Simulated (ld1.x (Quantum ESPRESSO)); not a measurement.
**A PAW potential for As, from input to tests**

Do these settings give a usable potential? It is generated, then checked for transferability, scattering, ghosts and hardness.

Method: ld1.x (Quantum ESPRESSO) 7.5, PBE, scalar-relativistic.

## (1) Starting point

Typed settings, in words:

```json
{
  "element": "arsenic (As, Z = 33)",
  "type": "PAW",
  "frozen core": "[Ne]",
  "valence charge": "23",
  "reference configuration": "3s2 3p6 3d10 4s2 4p2 (charge +1)",
  "partial waves": "3s (bound): rcut 0.80, rcutus 0.85 bohr; 4s (bound): rcut 0.80, rcutus 0.85 bohr; 3p (bound): rcut 1.05, rcutus 1.15 bohr; 4p (bound): rcut 1.05, rcutus 1.15 bohr; 3d (bound): rcut 1.00, rcutus 1.35 bohr; 3d channel at -2.7 Ry: rcut 1.00, rcutus 1.35 bohr",
  "local potential": "all-electron potential smoothed inside 0.70 bohr (lloc = -2)",
  "core correction": "Bessel-smoothed model core, default radius (core density twice the valence density)",
  "augmentation charge": "BESSEL, radius 0.70 bohr"
}
```

## (2) Generating the potential

File As.in:

```
 &input
   title='As', zed=33., rel=1, dft='PBE', iswitch=3,
   config='[Ar] 3d10 4s2 4p2',
   nld=3, rlderiv=1.50, eminld=-17.0, emaxld=5.0, deld=0.04
 /
 &inputp
   pseudotype=3, lpaw=.true., tm=.true., lloc=-2, rcloc=0.70,
   nlcc=.true., new_core_ps=.true.,
   which_augfun='BESSEL', rmatch_augfun=0.70,
   file_pseudopw='As.UPF', file_wfcaegen='ae.wfc', file_wfcncgen='nc.wfc', file_beta='beta', file_chi='chi', file_wfcusgen='us.wfc'
 /
6
3S  1  0   2.00   0.00  0.80  0.85  0.0
4S  2  0   2.00   0.00  0.80  0.85  0.0
3P  2  1   6.00   0.00  1.05  1.15  0.0
4P  3  1   2.00   0.00  1.05  1.15  0.0
3D  3  2  10.00   0.00  1.00  1.35  0.0
3D  3  2   0.00  -2.70  1.00  1.35  0.0
 &test
   configts(1)='3s2 3p6 3d10 4s2 4p2'
 /
```

Launch:

```console
$ ld1.x < As.in > As.out
```

What the program wrote to As.out (without the banner and most projector matrices):

```text
     Program LD1 v.7.5
     --------------------------- All-electron run ----------------------------

     As
     scalar relativistic calculation

     atomic number is 33.00
     dft =PBE   lsd =0 sic =0 latt =0  beta=0.20 tr2=1.0E-14
     Exchange-correlation= PBE
                           (   1   4   3   4   0   0   0)
     mesh =1209 r(mesh) =  99.83237 a.u. xmin = -7.00 dx = 0.01250
     1 Ry =  13.60569312 eV, c = 137.03599908

     n l     nl                  e(Ry)          e(Ha)          e(eV)
     1 0     1S 1( 2.00)      -862.0959      -431.0479    -11729.4121
     2 0     2S 1( 2.00)      -109.9955       -54.9977     -1496.5648
     2 1     2P 1( 6.00)       -96.5381       -48.2690     -1313.4676
     3 0     3S 1( 2.00)       -14.7055        -7.3527      -200.0783
     3 1     3P 1( 6.00)       -10.5433        -5.2717      -143.4494
     3 2     3D 1(10.00)        -3.7043        -1.8521       -50.3991
     4 0     4S 1( 2.00)        -1.7166        -0.8583       -23.3551
     4 1     4P 1( 2.00)        -0.9804        -0.4902       -13.3395

     final scf error:  8.2E-15 reached in  36 iterations

     Etot =   -4520.944389 Ry,   -2260.472195 Ha,  -61510.581986 eV

     Ekin =    4608.048534 Ry,    2304.024267 Ha,   62695.694245 eV
     Encl =  -10874.869791 Ry,   -5437.434895 Ha, -147960.141122 eV
     Eh   =    1912.576711 Ry,     956.288355 Ha,   26021.931798 eV
     Exc  =    -166.699843 Ry,     -83.349921 Ha,   -2268.066907 eV

     normalization and overlap integrals

     s(1S/1S) =  1.000000  <r> =   0.0455  <r2> =    0.0028  r(max) =   0.0296
     s(2S/2S) =  1.000000  <r> =   0.2028  <r2> =    0.0485  r(max) =   0.1701
     s(2P/2P) =  1.000000  <r> =   0.1772  <r2> =    0.0385  r(max) =   0.1358
     s(3S/3S) =  1.000000  <r> =   0.5982  <r2> =    0.4125  r(max) =   0.5239
     s(3P/3P) =  1.000000  <r> =   0.6171  <r2> =    0.4475  r(max) =   0.5239
     s(3D/3D) =  1.000000  <r> =   0.6773  <r2> =    0.5797  r(max) =   0.4740
     s(4S/4S) =  1.000000  <r> =   1.8749  <r2> =    4.0210  r(max) =   1.5936
     s(4P/4P) =  1.000000  <r> =   2.3132  <r2> =    6.2065  r(max) =   1.8984

     ------------------------ End of All-electron run ------------------------

     --------------------- Generating PAW atomic setup --------------------

      Generating local potential from pseudized AE potential:
      Matching radius rcloc =   0.7000
      Enforcing V''(0)=0 (lloc=-2)

      Local pseudo, rcloc= 0.707 Estimated cut-off energy=    62.26 Ry

      Computing core charge for nlcc:

       r > 0.27 : true rho core
      Core charge pseudized with two Bessel functions
      Integrated core pseudo-charge :   7.92
      Wfc-us  3S rcutus= 0.842  Estimated cut-off energy=    73.38 Ry
      Wfc-us  4S rcutus= 0.842  Estimated cut-off energy=   140.15 Ry
      Wfc-us  3P rcutus= 1.137  Estimated cut-off energy=    66.60 Ry
      Wfc-us  4P rcutus= 1.137  Estimated cut-off energy=   126.58 Ry
      Wfc-us  3D rcutus= 1.355  Estimated cut-off energy=    65.54 Ry
      Wfc-us  3D rcutus= 1.355  Estimated cut-off energy=   103.72 Ry

     Required augmentation: BESSEL   radius:    0.700000
     Suggested rho cutoff for augmentation: 198.55 Ry

     Estimated PAW energy = -770.529296 Ryd

     The PAW screened D coefficients
    16.75199     5.60294     0.00000     0.00000     0.00000     0.00000
     5.60294     1.81265     0.00000     0.00000     0.00000     0.00000
     0.00000     0.00000    -5.50260     1.76015     0.00000     0.00000
     0.00000     0.00000     1.76015     0.07441     0.00000     0.00000
     0.00000     0.00000     0.00000     0.00000    -3.83936    -1.89452
     0.00000     0.00000     0.00000     0.00000    -1.89452    -1.19089

     The PAW descreened D coefficients (US)
     3.61758     0.61302     0.00000     0.00000     0.00000     0.00000
     0.61302    -0.07684     0.00000     0.00000     0.00000     0.00000
     0.00000     0.00000    14.42058    -4.24249     0.00000     0.00000
     0.00000     0.00000    -4.24249    -8.30075     0.00000     0.00000
     0.00000     0.00000     0.00000     0.00000    28.09692    13.15462
     0.00000     0.00000     0.00000     0.00000    13.15462     5.43466

     ------------------- End of pseudopotential generation -------------------

     [... the all-electron block is printed once more ...]


     Computing logarithmic derivative in   1.50646
     Computing logarithmic derivative in   1.50646
     Computing the partial wave expansion
     R is outside the sphere for l=    0 j= 0.00
     R is outside the sphere for l=    0 j= 0.00
     R is outside the sphere for l=    1 j= 0.00
     R is outside the sphere for l=    1 j= 0.00
     R is outside the sphere for l=    2 j= 0.00
     R is outside the sphere for l=    2 j= 0.00

     ---------------------- Testing the pseudopotential ----------------------

     As
     scalar relativistic calculation

     atomic number is 33.00   valence charge is 23.00
     dft = SLA  PW   PBX  PBC   lsd =0 sic =0 latt =0  beta=0.20 tr2=1.0E-14
     mesh =1209 r(mesh) =  99.83237 xmin = -7.00 dx = 0.01250

     n l     nl             e AE (Ry)        e PS (Ry)    De AE-PS (Ry)
     1 0     3S   1( 2.00)      -14.70548      -14.70506       -0.00042
     2 1     3P   1( 6.00)      -10.54334      -10.54288       -0.00046
     3 2     3D   1(10.00)       -3.70427       -3.70380       -0.00047
     2 0     4S   1( 2.00)       -1.71657       -1.71645       -0.00011
     3 1     4P   1( 2.00)       -0.98044       -0.98040       -0.00003

     eps = 7.8E-15  iter =  9

     Etot =   -4520.944389 Ry,   -2260.472195 Ha,  -61510.581986 eV
     Etotps =  -770.528791 Ry,    -385.264396 Ha,  -10483.578279 eV

     Ekin =     727.778947 Ry,     363.889474 Ha,    9901.937016 eV
     Encl =   -1876.290486 Ry,    -938.145243 Ha,  -25528.232557 eV
     Ehrt =     544.683667 Ry,     272.341833 Ha,    7410.798816 eV
     Ecxc =    -166.700920 Ry,     -83.350460 Ha,   -2268.081554 eV
     (Ecc =     -57.061052 Ry,     -28.530526 Ha,    -776.355161 eV)

     ---------------------- End of pseudopotential test ----------------------
```

Wall time 1.9 s (1 thread of Neoverse-V2, shared host). This counts the later configuration tests of the new file too.

All-electron and pseudo partial waves u(r) = r·R(r), from the program's wave files:

```
r (bohr)   3d AE   3d PS
   0.068  0.0814  0.0013
   0.135  0.3410  0.0097
   0.202  0.6473  0.0312
   0.270  0.9066  0.0703
   0.338  1.0817  0.1283
   0.405  1.1747  0.2020
   0.473  1.2039  0.2892
   0.540  1.1866  0.3808
   0.608  1.1387  0.4717
   0.675  1.0735  0.5515
   0.742  0.9990  0.6148
   0.810  0.9197  0.6575
   0.878  0.8405  0.6761
   0.945  0.7650  0.6715
   1.013  0.6922  0.6464
   1.080  0.6253  0.6067
   1.148  0.5624  0.5571
   1.215  0.5056  0.5048
   1.283  0.4531  0.4531
   1.350  0.4061  0.4061
   1.418  0.3630  0.3630
   1.485  0.3247  0.3247
   1.553  0.2897  0.2897
   1.620  0.2588  0.2588
   1.688  0.2306  0.2306
   1.755  0.2057  0.2057
```

(Part 1 of 2 ends here.)
